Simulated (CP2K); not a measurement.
**CH5NOSSi (SMILES NC(=S)[SiH2]O): PM6**

Aim: the vertical electron affinity of CH5NOSSi at PM6, from 2 runs. Input form: an ASE script.

The calculation is run with CP2K 2026.2.

3 further runs of the same task are left out: 1 that didn't finish, 2 set aside as unsound or not needed.

**1. The structure to begin with**

CH5NOSSi has 10 atoms, charge 0, and is taken as a singlet. As SMILES, `NC(=S)[SiH2]O`. The shape is that of a GFN2-xTB optimisation. This is one conformer, not always the lowest.

Bond lengths: N1–C2 1.335 Å, C2–S3 1.644 Å, C2–Si4 1.894 Å, Si4–O5 1.632 Å, N1–H6 1.009 Å, N1–H7 1.006 Å, Si4–H8 1.459 Å, Si4–H9 1.459 Å, O5–H10 0.953 Å. Some angles: N1–C2–S3 121.0°, N1–C2–Si4 119.8°, S3–C2–Si4 119.3°, C2–Si4–O5 101.4°, C2–N1–H6 119.8°, C2–N1–H7 120.4°, C2–Si4–H8 110.0°, C2–Si4–H9 109.9°, O5–Si4–H8 111.4°, O5–Si4–H9 111.3°.

**2. Energy and forces at PM6**

File calc.py:

```python
import numpy as np
from ase import Atoms
from ase.calculators.cp2k import CP2K

atoms = Atoms(['N', 'C', 'S', 'Si', 'O', 'H', 'H', 'H', 'H', 'H'],
              positions=[(-0.493250, 0.887980, 1.316910),
                         (0.343270, -0.085310, 0.948120),
                         (1.343270, -0.800310, 2.040100),
                         (0.382090, -0.658370, -0.857040),
                         (-0.710480, 0.345360, -1.538030),
                         (-0.509500, 1.198380, 2.277260),
                         (-1.095800, 1.324510, 0.639830),
                         (1.713420, -0.453170, -1.416400),
                         (-0.048130, -2.049530, -0.946260),
                         (-0.924890, 0.290450, -2.464470)])
atoms.set_cell([12.8, 13.4, 14.7])
atoms.center()
cp2k_input = """
&FORCE_EVAL
  METHOD QS
  &DFT
    &QS
      METHOD PM6
      EPS_DEFAULT 1.0E-10
      &SE
        &COULOMB
          CUTOFF [angstrom] 50
          RC_RANGE [angstrom] 0
        &END COULOMB
        &EXCHANGE
          CUTOFF [angstrom] 50
          RC_RANGE [angstrom] 0
        &END EXCHANGE
      &END SE
    &END QS
    &POISSON
      PERIODIC NONE
      POISSON_SOLVER ANALYTIC
    &END POISSON
    &SCF
      SCF_GUESS ATOMIC
      EPS_SCF 1.0E-06
      MAX_SCF 50
      &OT
        MINIMIZER DIIS
        PRECONDITIONER FULL_ALL
      &END OT
      &OUTER_SCF
        EPS_SCF 1.0E-06
        MAX_SCF 5
      &END OUTER_SCF
    &END SCF
    &PRINT
      &MOMENTS
        PERIODIC F
        REFERENCE COM
        MAX_MOMENT 1
      &END MOMENTS
      &MO_CUBES
        NLUMO 1
        NHOMO -1
        WRITE_CUBE F
      &END MO_CUBES
      &HIRSHFELD OFF
      &END HIRSHFELD
    &END PRINT
  &END DFT
  &SUBSYS
  &END SUBSYS
&END FORCE_EVAL
"""
calculator = CP2K(command="cp2k.psmp -s", label="gas", inp=cp2k_input, basis_set=None, basis_set_file=None, potential_file=None, pseudo_potential=None, xc=None, cutoff=None, max_scf=None, charge=None, uks=False,
            force_eval_method=None, print_level="LOW", poisson_solver=None, stress_tensor=False)
atoms.calc = calculator
print("E / eV:", round(atoms.get_potential_energy(), 6))
forces = atoms.get_forces()
print(np.array2string(forces, precision=5, suppress_small=True))
print("largest force / (eV/A): %.4f" % np.linalg.norm(forces, axis=1).max())
```

Command:

```
OMP_NUM_THREADS=1 python calc.py
```

The log of the run:

```text
E / eV: -909.930707
[[-0.33921  0.53576  0.56248]
 [ 0.24406 -0.50456 -0.82856]
 [ 0.36227 -0.33441  0.1542 ]
 [ 1.22826 -0.94616  1.26578]
 [-0.18839 -0.18317 -1.2249 ]
 [-0.25568  0.28373  0.09502]
 [-0.28635  0.33969  0.14555]
 [-0.12072  0.06351 -0.08648]
 [-0.07712  0.10535 -0.0946 ]
 [-0.56712  0.64028  0.01152]]
largest force / (eV/A): 2.0015
```

gas.out:

```text
CP2K| version string:                                       CP2K version 2026.2
 CP2K| Input file name                                                   gas.inp

 GLOBAL| Basis set file name                                           BASIS_SET
 GLOBAL| Potential file name                                           POTENTIAL
 GLOBAL| Coordinate file name                                      __STD_INPUT__
 GLOBAL| Method name                                                        CP2K
 GLOBAL| Project name                                                        gas
 GLOBAL| Run type                                                   ENERGY_FORCE
 GLOBAL| FFT library                                                       FFTW3
 GLOBAL| Diagonalization library                                       ScaLAPACK
 GLOBAL| Global print level                                                  LOW
 GLOBAL| Total number of message passing processes                             1
 GLOBAL| Number of threads for this process                                    1
 GLOBAL| CPU model name                                                  UNKNOWN

 GENERATE|  Preliminary Number of Bonds generated:                             0
 GENERATE|  Achieved consistency in connectivity generation.

 *** WARNING in qs_kind_types.F:2264 :: Information provided in the input ***
 *** file regarding BASIS for KIND <N> will be ignored!                   ***

 *** WARNING in qs_kind_types.F:2264 :: Information provided in the input ***
 *** file regarding BASIS for KIND <C> will be ignored!                   ***

 *** WARNING in qs_kind_types.F:2264 :: Information provided in the input ***
 *** file regarding BASIS for KIND <S> will be ignored!                   ***

 *** WARNING in qs_kind_types.F:2264 :: Information provided in the input ***
 *** file regarding BASIS for KIND <Si> will be ignored!                  ***

 *** WARNING in qs_kind_types.F:2264 :: Information provided in the input ***
 *** file regarding BASIS for KIND <O> will be ignored!                   ***

 *** WARNING in qs_kind_types.F:2264 :: Information provided in the input ***
 *** file regarding BASIS for KIND <H> will be ignored!                   ***

                                   2008 - 2015

 SEMIEMPIRICAL|                             Coulomb Integral cutoff/taper values
 SEMIEMPIRICAL| Cutoff [a.u.]                                             94.486
 SEMIEMPIRICAL| Taper  [a.u.]                                             94.486
 SEMIEMPIRICAL| Range  [a.u.]                                              0.000

 SEMIEMPIRICAL|                            Exchange Integral cutoff/taper values
 SEMIEMPIRICAL| Cutoff [a.u.]                                             94.486
 SEMIEMPIRICAL| Taper  [a.u.]                                             94.486
 SEMIEMPIRICAL| Range  [a.u.]                                              0.000

 TOTAL NUMBERS AND MAXIMUM NUMBERS

  Total number of            - Atomic kinds:                                   6
                             - Atoms:                                         10
                             - Shell sets:                                    17
                             - Shells:                                        17
                             - Primitive Cartesian functions:                102
                             - Cartesian basis functions:                     37
                             - Spherical basis functions:                     35

  Maximum angular momentum of the orbital basis functions:                     2

 SCF PARAMETERS         Density guess:                                    ATOMIC
                        --------------------------------------------------------
                        max_scf:                                              50
                        max_scf_history:                                       0
                        max_diis:                                              4
                        --------------------------------------------------------
                        eps_scf:                                        1.00E-06
                        eps_scf_history:                                0.00E+00
                        eps_diis:                                       0.00E+00
                        eps_eigval:                                     1.00E-05
                        --------------------------------------------------------
                        level_shift [a.u.]:                             0.000000
                        --------------------------------------------------------
                        Outer loop SCF in use
                        No variables optimised in outer loop
                        eps_scf                                         1.00E-06
                        max_scf                                                5
                        No outer loop optimization
                        step_size                                       5.00E-01

 Extrapolation method: initial_guess

 Number of electrons:                                                         30
 Number of occupied orbitals:                                                 15
 Number of molecular orbitals:                                                15

 Number of orbital functions:                                                 35
 Number of independent orbital functions:                                     35

 SCF WAVEFUNCTION OPTIMIZATION

  ----------------------------------- OT ---------------------------------------
  Minimizer      : DIIS                : direct inversion
                                         in the iterative subspace
                                         using   7 DIIS vectors
                                         safer DIIS on
  Preconditioner : FULL_ALL            : diagonalization, state selective
  Precond_solver : DEFAULT
  stepsize       :    0.15000000                  energy_gap     :    0.08000000
  eps_taylor     :   0.10000E-15                  max_taylor     :             4
  ----------------------------------- OT ---------------------------------------

  Step     Update method      Time    Convergence         Total energy    Change
  ------------------------------------------------------------------------------
     1 OT DIIS     0.15E+00    0.0     0.30652553       -28.0367054632 -2.80E+01
     2 OT DIIS     0.15E+00    0.0     0.28912180       -31.0310771923 -2.99E+00
     3 OT DIIS     0.15E+00    0.0     0.24815077       -32.3377204228 -1.31E+00
     4 OT DIIS     0.15E+00    0.0     0.09059122       -32.9985778983 -6.61E-01
     5 OT DIIS     0.15E+00    0.0     0.11659584       -33.1309098149 -1.32E-01
     6 OT DIIS     0.15E+00    0.0     0.06968426       -33.2774934783 -1.47E-01
     7 OT DIIS     0.15E+00    0.0     0.04306249       -33.3582827029 -8.08E-02
     8 OT DIIS     0.15E+00    0.0     0.03823047       -33.3912141274 -3.29E-02
     9 OT DIIS     0.15E+00    0.0     0.02847654       -33.4109081570 -1.97E-02
    10 OT DIIS     0.15E+00    0.0     0.02006280       -33.4224743828 -1.16E-02
    11 OT DIIS     0.15E+00    0.0     0.02011708       -33.4257461723 -3.27E-03
    12 OT DIIS     0.15E+00    0.0     0.01047350       -33.4332857164 -7.54E-03
    13 OT DIIS     0.15E+00    0.0     0.00805137       -33.4353476699 -2.06E-03
    14 OT DIIS     0.15E+00    0.0     0.00546928       -33.4367516404 -1.40E-03
    15 OT DIIS     0.15E+00    0.0     0.00470358       -33.4377297853 -9.78E-04
    16 OT DIIS     0.15E+00    0.0     0.00453406       -33.4381163526 -3.87E-04
    17 OT DIIS     0.15E+00    0.0     0.00332616       -33.4384993999 -3.83E-04
    18 OT DIIS     0.15E+00    0.0     0.00253014       -33.4387650006 -2.66E-04
    19 OT DIIS     0.15E+00    0.0     0.00173738       -33.4389073169 -1.42E-04
    20 OT DIIS     0.15E+00    0.0     0.00157548       -33.4390319921 -1.25E-04
    21 OT DIIS     0.15E+00    0.0     0.00150948       -33.4390809456 -4.90E-05
    22 OT DIIS     0.15E+00    0.0     0.00133280       -33.4391428651 -6.19E-05
    23 OT DIIS     0.15E+00    0.0     0.00108671       -33.4391933230 -5.05E-05
    24 OT DIIS     0.15E+00    0.0     0.00090149       -33.4392264286 -3.31E-05
    25 OT DIIS     0.15E+00    0.0     0.00087810       -33.4392501782 -2.37E-05
    26 OT DIIS     0.15E+00    0.0     0.00077700       -33.4392679906 -1.78E-05
    27 OT DIIS     0.15E+00    0.0     0.00064091       -33.4392827737 -1.48E-05
[... 10 lines of this table left out ...]
    38 OT DIIS     0.15E+00    0.0     0.00030125       -33.4393303121 -1.22E-06
    39 OT DIIS     0.15E+00    0.0     0.00022157       -33.4393308074 -4.95E-07
    40 OT DIIS     0.15E+00    0.0     0.00020974       -33.4393321317 -1.32E-06
    41 OT DIIS     0.15E+00    0.0     0.00020629       -33.4393326303 -4.99E-07
    42 OT DIIS     0.15E+00    0.0     0.00019259       -33.4393332991 -6.69E-07
    43 OT DIIS     0.15E+00    0.0     0.00017677       -33.4393339116 -6.13E-07
    44 OT DIIS     0.15E+00    0.0     0.00015750       -33.4393345951 -6.83E-07
    45 OT DIIS     0.15E+00    0.0     0.00015191       -33.4393350794 -4.84E-07
    46 OT DIIS     0.15E+00    0.0     0.00017398       -33.4393355952 -5.16E-07
    47 OT DIIS     0.15E+00    0.0     0.00014988       -33.4393357077 -1.12E-07
    48 OT DIIS     0.15E+00    0.0     0.00012731       -33.4393363621 -6.54E-07
    49 OT DIIS     0.15E+00    0.0     0.00013542       -33.4393365352 -1.73E-07
    50 OT DIIS     0.15E+00    0.0     0.00012532       -33.4393367823 -2.47E-07

  Leaving inner SCF loop after reaching    50 steps.

  Core-core repulsion energy [eV]:                           1978.91309295893552
  Core Hamiltonian energy [eV]:                             -1469.33175965654868
  Two-electron integral energy [eV]:                        -2839.02392478770889
  Electronic energy [eV]:                                   -2888.84372205040290

  Total energy [eV]:                                         -909.93062909146749

  Atomic reference energy [eV]:                               907.45606963675266
  Heat of formation [kcal/mol]:                               -57.06470118955308

  outer SCF iter =    1 RMS gradient =   0.13E-03 energy =        -33.4393367823

  ----------------------------------- OT ---------------------------------------
  Minimizer      : DIIS                : direct inversion
                                         in the iterative subspace
                                         using   7 DIIS vectors
                                         safer DIIS on
  Preconditioner : FULL_ALL            : diagonalization, state selective
  Precond_solver : DEFAULT
  stepsize       :    0.15000000                  energy_gap     :    0.08000000
  eps_taylor     :   0.10000E-15                  max_taylor     :             4
  ----------------------------------- OT ---------------------------------------

  Step     Update method      Time    Convergence         Total energy    Change
  ------------------------------------------------------------------------------
     1 OT DIIS     0.15E+00    0.0     0.00015604       -33.4393370634 -2.81E-07
     2 OT DIIS     0.15E+00    0.0     0.00009534       -33.4393386017 -1.54E-06
     3 OT DIIS     0.15E+00    0.0     0.00002321       -33.4393395583 -9.57E-07
     4 OT DIIS     0.15E+00    0.0     0.00001012       -33.4393396308 -7.25E-08
     5 OT DIIS     0.15E+00    0.0     0.00000585       -33.4393396476 -1.68E-08
     6 OT DIIS     0.15E+00    0.0     0.00000252       -33.4393396556 -8.04E-09
     7 OT DIIS     0.15E+00    0.0     0.00000079       -33.4393396571 -1.44E-09

  *** SCF run converged in     7 steps ***

  Core-core repulsion energy [eV]:                           1978.91309295893552
  Core Hamiltonian energy [eV]:                             -1469.36379154396059
  Two-electron integral energy [eV]:                        -2838.96001746714683
  Electronic energy [eV]:                                   -2888.84380027753377

  Total energy [eV]:                                         -909.93070731859837

  Atomic reference energy [eV]:                               907.45606963675266
  Heat of formation [kcal/mol]:                               -57.06650515019105

  outer SCF iter =    2 RMS gradient =   0.79E-06 energy =        -33.4393396571
  outer SCF loop converged in   2 iterations or   57 steps

 SE_DIPOLE| Dipole type                                             non-periodic
 SE_DIPOLE| Moment [a.u.]           1.27161589      -0.85976712       1.55736142
 SE_DIPOLE| Moment [Debye]          3.23212489      -2.18530984       3.95841751
 SE_DIPOLE| Derivative [a.u.]       0.00000000       0.00000000       0.00000000

 *** WARNING in qs_scf_post_se.F:140 :: Printing of MO cube files not ***
 *** implemented for Semi-Empirical method.                           ***

 ENERGY| Total FORCE_EVAL ( QS ) energy [hartree]            -33.439339657187610

 -------------------------------------------------------------------------------
 -                                                                             -
 -                                T I M I N G                                  -
 -                                                                             -
 -------------------------------------------------------------------------------
 SUBROUTINE                       CALLS  ASD         SELF TIME        TOTAL TIME
                                MAXIMUM       AVERAGE  MAXIMUM  AVERAGE  MAXIMUM
 CP2K                                 1  1.0    0.085    0.085    0.816    0.816
 qs_forces                            1  2.0    0.000    0.000    0.712    0.712
 qs_energies                          1  3.0    0.000    0.000    0.705    0.705
 scf_env_do_scf                       1  4.0    0.000    0.000    0.700    0.700
 scf_env_do_scf_inner_loop           57  5.0    0.005    0.005    0.683    0.683
 qs_scf_new_mos                      57  6.0    0.001    0.001    0.608    0.608
 qs_scf_loop_do_ot                   57  7.0    0.000    0.000    0.608    0.608
 ot_scf_mini                         57  8.0    0.001    0.001    0.579    0.579
 dbcsr_multiply_generic            1235 11.3    0.033    0.033    0.515    0.515
 ot_mini                             57  9.0    0.000    0.000    0.388    0.388
 qs_ot_get_derivative                57 10.0    0.000    0.000    0.298    0.298
 qs_ot_get_derivative_diag           49 11.0    0.001    0.001    0.206    0.206
 make_m2s                          2470 12.3    0.015    0.015    0.201    0.201
 multiply_cannon                   1235 12.3    0.089    0.089    0.154    0.154
 qs_ot_get_p                         59  8.9    0.000    0.000    0.142    0.142
 -------------------------------------------------------------------------------

 -------------------------------------------------------------------------------
```

Run time: 2.2 s. Hardware: 1 thread of Arm Neoverse N1, shared host; peak memory 0.14 GiB.

[end of part 1 of 2]
